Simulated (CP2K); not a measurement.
# GFN1-xTB run of C2H5BO (SMILES BCC=O)

Aim: the energy difference between two shapes of C2H5BO at GFN1-xTB, from 2 runs. 

The results are computed with CP2K 2026.2.

2 further runs of the same task are left out: 2 set aside as unsound or not needed.

### 1 The structure to begin with

C2H5BO: 9 atoms, total charge 0, spin state singlet. As SMILES, `BCC=O`. Geometry: relaxed at GFN2-xTB. This is one conformer, not always the lowest.

Bond lengths: B1–C2 1.576 Å, C2–C3 1.493 Å, C3–O4 1.200 Å, B1–H5 1.167 Å, B1–H6 1.168 Å, C2–H7 1.094 Å, C2–H8 1.090 Å, C3–H9 1.108 Å. Some angles: B1–C2–C3 112.0°, C2–C3–O4 125.1°, B1–C2–H7 105.2°, B1–C2–H8 113.6°, C3–C2–H7 107.6°, C3–C2–H8 109.7°, C2–B1–H5 119.6°, C2–B1–H6 119.9°, C2–C3–H9 113.9°, O4–C3–H9 121.0°.

### 2 Energy and forces at GFN1-xTB

job.inp reads:

```
&force_eval
  method QUICKSTEP
  &dft
    charge 0
    multiplicity 1
    &qs
      method XTB
      eps_default 1.0E-10
      &xtb
        gfn_type TBLITE
        &tblite
          method GFN1
        &end tblite
        check_atomic_charges F
      &end xtb
    &end qs
    &poisson
      periodic NONE
      poisson_solver ANALYTIC
    &end poisson
    &scf
      scf_guess ATOMIC
      eps_scf 1.0E-06
      max_scf 150
      added_mos 8
      &diagonalization
        algorithm STANDARD
      &end diagonalization
      &mixing
        method DIRECT_P_MIXING
        alpha 0.4
      &end mixing
      &smear ON
        method FERMI_DIRAC
        electronic_temperature [K] 300
      &end smear
    &end scf
    &print
      &moments
        periodic F
        reference COM
        max_moment 1
      &end moments
      &mo ON
        energies T
        occupation_numbers T
        ndigits 6
        &each
          qs_scf 0
        &end each
        add_last NUMERIC
      &end mo
      &hirshfeld OFF
      &end hirshfeld
    &end print
  &end dft
  &subsys
    &cell
      abc [angstrom] 10 11.2 11.7
      periodic NONE
    &end cell
    &coord
      B      4.534695     6.245405     5.072365
      C      4.934985     4.820295     5.612455
      C      4.804685     4.728335     7.097395
      O      4.005065     4.049645     7.679585
      H      4.040375     6.345055     4.020415
      H      4.761095     7.195535     5.712115
      H      5.994935     4.707005     5.365295
      H      4.384735     4.004465     5.143395
      H      5.508985     5.381285     7.650365
    &end coord
  &end subsys
  &print
    &forces ON
    &end forces
  &end print
&end force_eval
&global
  project job
  run_type ENERGY_FORCE
  print_level MEDIUM
&end global
```

The run is started by

```bash
OMP_NUM_THREADS=1 cp2k.psmp job.inp > job.out
```

The program printed:

```text
CP2K| version string:                                       CP2K version 2026.2
 CP2K| Input file name                                                   job.inp

 GLOBAL| Basis set file name                                           BASIS_SET
 GLOBAL| Potential file name                                           POTENTIAL
 GLOBAL| Coordinate file name                                      __STD_INPUT__
 GLOBAL| Method name                                                        CP2K
 GLOBAL| Project name                                                        job
 GLOBAL| Run type                                                   ENERGY_FORCE
 GLOBAL| FFT library                                                       FFTW3
 GLOBAL| Diagonalization library                                       ScaLAPACK
 GLOBAL| Global print level                                               MEDIUM
 GLOBAL| Total number of message passing processes                             1
 GLOBAL| Number of threads for this process                                    1
 GLOBAL| CPU model name                                                  UNKNOWN

 CELL| Volume [angstrom^3]:                                          1310.400000
 CELL| Vector a [angstrom]:      10.000     0.000     0.000   |a| =    10.000000
 CELL| Vector b [angstrom]:       0.000    11.200     0.000   |b| =    11.200000
 CELL| Vector c [angstrom]:       0.000     0.000    11.700   |c| =    11.700000
 CELL| Angle (b,c), alpha [degree]:                                    90.000000
 CELL| Angle (a,c), beta  [degree]:                                    90.000000
 CELL| Angle (a,b), gamma [degree]:                                    90.000000
 CELL| Numerically orthorhombic:                                             YES
 CELL| Periodicity                                                          NONE

 GENERATE|  Preliminary Number of Bonds generated:                             0
 GENERATE|  Achieved consistency in connectivity generation.

                  #####   #####        #     #   #     #       #
                 #     # #     #      #    ##### #     #   # #####  ####
                 #     # #           #       #   ###   #       #   #    #
                 #     #  #####     #        #   #  #  #   #   #   ######
                 #   # #       #   #         #   #   # #   #   #   #
                 #    #  #     #  #          #   #  #  # # #   #    #   #
                  #### #  #####  #           #   ###   ##  #   #     ###

                                   GFN1-xTB
                                 Version 0.0

 xTB| Parameter file                                             xTB1_parameters
 xTB| Basis expansion STO-NG                                                   6
 xTB| Basis expansion STO-NG for Hydrogen                                      4
 xTB| Repulsive pair potential accuracy                               0.1000E-09
 xTB| Repulsive enhancement factor                                      0.000000
 xTB| Halogen interaction potential                                            T
 xTB| Halogen interaction potential cutoff radius                         20.000
 xTB| Nonbonded interactions                                                   F
 xTB| vdW potential type:                                              DFTD3(BJ)
 xTB| D3 Dispersion: Parameter                                         dftd3.dat
 xTB| Huckel constants ks kp kd                        1.850     2.250     2.000
 xTB| Huckel constants ksp k2sh                                  2.080     2.850
 xTB| Mataga-Nishimoto exponent                                            2.000
 xTB| Repulsion potential exponent                                         1.500
 xTB| Coordination number scaling kcn(s) kcn(p) kc     0.006    -0.003    -0.005
 xTB| Electronegativity scaling                                           -0.007
 xTB| Halogen potential scaling kxr kx2                          1.300     0.440
 xTB| SCC mixer:                                                       AUTO
 xTB| tblite accuracy:                                                 1.000E+00
 xTB| tblite SCC mixer damping:                                            0.400
 xTB| tblite SCC mixer iterations:                                           250
 xTB| tblite SCC mixer memory:                                               250
 xTB| tblite SCC mixer solver:                                         GVD
 xTB| tblite SCC mixer omega0:                                         1.000E-02
 xTB| tblite SCC mixer min weight:                                     1.000E+00
 xTB| tblite SCC mixer max weight:                                     1.000E+05
 xTB| tblite SCC mixer weight factor:                                  1.000E-02

 ATOMIC KIND INFORMATION

  1. Atomic kind: B                                     Number of atoms:       1

     Orbital Basis Set                                                 B _STO-6G

       Number of orbital shell sets:                                           2
       Number of orbital shells:                                               2
       Number of primitive Cartesian functions:                               12
       Number of Cartesian basis functions:                                    4
       Number of spherical basis functions:                                    4
       Norm type:                                                              3

     AE Potential information for                                          Boron
       Gaussian exponent of the core charge distribution:               2.974420
       Electronic configuration (s p d ...):                       2   1   0   0

[... 102 lines left out ...]
 POISSON| Solver                                                        ANALYTIC
 POISSON| Periodicity                                                       NONE

 Extrapolation method: initial_guess

 Number of electrons:                                                         22
 Number of occupied orbitals:                                                 11
 Number of molecular orbitals:                                                26

 Number of orbital functions:                                                 26
 Number of independent orbital functions:                                     26

 SCF WAVEFUNCTION OPTIMIZATION

  Step     Update method      Time    Convergence         Total energy    Change
  ------------------------------------------------------------------------------
     1 TBLite/Diag 0.40E+00    0.0     1.47697472       -10.3625214573 -1.04E+01
     2 TBLite/Diag 0.40E+00    0.0     1.54102336       -12.5003026767 -2.14E+00
     3 TBLite/Diag 0.40E+00    0.0     0.21474916       -12.8387704737 -3.38E-01
     4 TBLite/Diag 0.40E+00    0.0     0.10182526       -12.9168979957 -7.81E-02
     5 TBLite/Diag 0.40E+00    0.0     0.09025408       -12.8534880961  6.34E-02
     6 TBLite/Diag 0.40E+00    0.0     0.16827818       -12.9508739732 -9.74E-02
     7 TBLite/Diag 0.40E+00    0.0     0.01023978       -12.9515192612 -6.45E-04
     8 TBLite/Diag 0.40E+00    0.0     0.08707212       -12.9625616646 -1.10E-02
     9 TBLite/Diag 0.40E+00    0.0     0.00500279       -12.9624588146  1.03E-04
    10 TBLite/Diag 0.40E+00    0.0     0.01599260       -12.9626500045 -1.91E-04
    11 TBLite/Diag 0.40E+00    0.0     0.00220018       -12.9626817980 -3.18E-05
    12 TBLite/Diag 0.40E+00    0.0     0.00118341       -12.9626878567 -6.06E-06
    13 TBLite/Diag 0.40E+00    0.0     0.00093157       -12.9626891851 -1.33E-06
    14 TBLite/Diag 0.40E+00    0.0     0.00002293       -12.9626891875 -2.44E-09
    15 TBLite/Diag 0.40E+00    0.0     0.00001182       -12.9626891885 -9.29E-10
    16 TBLite/Diag 0.40E+00    0.0     0.00001311       -12.9626891888 -3.17E-10
    17 TBLite/Diag 0.40E+00    0.0     0.00000094       -12.9626891888 -1.25E-12

  *** SCF run converged in    17 steps ***

  Core Hamiltonian energy:                                    -13.15787044282822
  Repulsive potential energy:                                   0.14831509590793
  Electrostatic energy:                                         0.04905775429621
  Self-consistent dispersion energy:                            0.00000000000000
  Non-self consistent dispersion energy:                       -0.00219159616191
  Correction for halogen bonding:                               0.00000000000000
  Electronic entropic energy:                                  -0.00000000000000
  Fermi energy:                                                -0.33740919651864

  Total energy:                                               -12.96268918878598
  Total energy (extrapolated to T->0):                        -12.96268918878598

 MULLIKEN POPULATION ANALYSIS

  # Atom   Element   Kind        Atomic population                    Net charge
       1     B          1                 2.756675                      0.243325
       2     C          2                 4.176225                     -0.176225
       3     C          2                 3.599762                      0.400238
[... 5 lines of this table left out ...]
       9     H          4                 0.991545                      0.008455
 # Total charge                          22.000000                      0.000000

 TB_DIPOLE| Dipole type                                             non-periodic
 TB_DIPOLE| Ref. Point [Bohr]       8.62376701       9.29615607      12.12454327
 TB_DIPOLE| Moment [a.u.]           0.77266805       0.63859660      -0.84591015
 TB_DIPOLE| Moment [Debye]          1.96392609       1.62315050      -2.15008893
 TB_DIPOLE| Derivative [a.u.]       0.00000000       0.00000000       0.00000000

 MO| EIGENVALUES AND OCCUPATION NUMBERS
 MO|
 MO|  Index      Eigenvalue [a.u.]        Eigenvalue [eV]             Occupation
 MO|      1              -0.794937             -21.631324               2.000000
 MO|      2              -0.678839             -18.472162               2.000000
 MO|      3              -0.641443             -17.454551               2.000000
[... 22 lines of this table left out ...]
 MO|     26               0.697037              18.967336               0.000000
 MO| Sum:                                                              22.000000
 MO| E(Fermi):           -0.337409 a.u.         -9.181371 eV
 MO| Band gap:            0.141809 a.u.          3.858815 eV

 ENERGY| Total FORCE_EVAL ( QS ) energy [hartree]            -12.962689188785982

 FORCES| Atomic forces [hartree/bohr]
 FORCES|   Atom     x               y               z               |f|
 FORCES|      1  2.23493499E-03 -1.00765591E-02  3.38403570E-03   1.08620291E-02
 FORCES|      2 -1.94113323E-03  1.63758106E-03 -3.89326059E-03   4.64834895E-03
 FORCES|      3 -1.17657912E-03  1.85044367E-04  8.66534483E-03   8.74681547E-03
[... 6 lines of this table left out ...]
 FORCES| Sum    -3.05745013E-16  1.80844922E-16  5.26651205E-17
 FORCES| Total atomic force                                       3.59107941E-16

 MEMORY| Estimated peak process memory [MiB]                                 143

 -------------------------------------------------------------------------------
 ----                             MULTIGRID INFO                            ----
 -------------------------------------------------------------------------------
 total grid count     :          2256              cutoff [a.u.]            1.00

 -------------------------------------------------------------------------------
 -                                                                             -
 -                                T I M I N G                                  -
 -                                                                             -
 -------------------------------------------------------------------------------
 SUBROUTINE                       CALLS  ASD         SELF TIME        TOTAL TIME
                                MAXIMUM       AVERAGE  MAXIMUM  AVERAGE  MAXIMUM
 CP2K                                 1  1.0    0.002    0.002    0.030    0.030
 qs_forces                            1  2.0    0.000    0.000    0.023    0.023
 qs_energies                          1  3.0    0.000    0.000    0.021    0.021
 scf_env_do_scf                       1  4.0    0.000    0.000    0.018    0.018
 scf_env_do_scf_inner_loop           17  5.0    0.001    0.001    0.018    0.018
 qs_scf_new_mos                      17  6.0    0.000    0.000    0.015    0.015
 cp_dbcsr_plus_fm_fm_t               19  7.9    0.000    0.000    0.009    0.009
 calculate_dm_sparse                 18  7.0    0.000    0.000    0.008    0.008
 dbcsr_multiply_generic              19  8.9    0.000    0.000    0.007    0.007
 qs_init_subsys                       1  2.0    0.001    0.001    0.004    0.004
 make_m2s                            38  9.9    0.000    0.000    0.003    0.003
 copy_dbcsr_to_fm                    35  7.4    0.000    0.000    0.003    0.003
 dbcsr_complete_redistribute         73  9.2    0.002    0.002    0.003    0.003
 qs_diis_b_step                      16  7.0    0.000    0.000    0.003    0.003
 eigensolver                         18  7.0    0.001    0.001    0.002    0.002
 -------------------------------------------------------------------------------

 -------------------------------------------------------------------------------
```

Run time: 0.22 s. Hardware: 1 thread of Arm Neoverse V2, shared host.

[end of part 1 of 2]
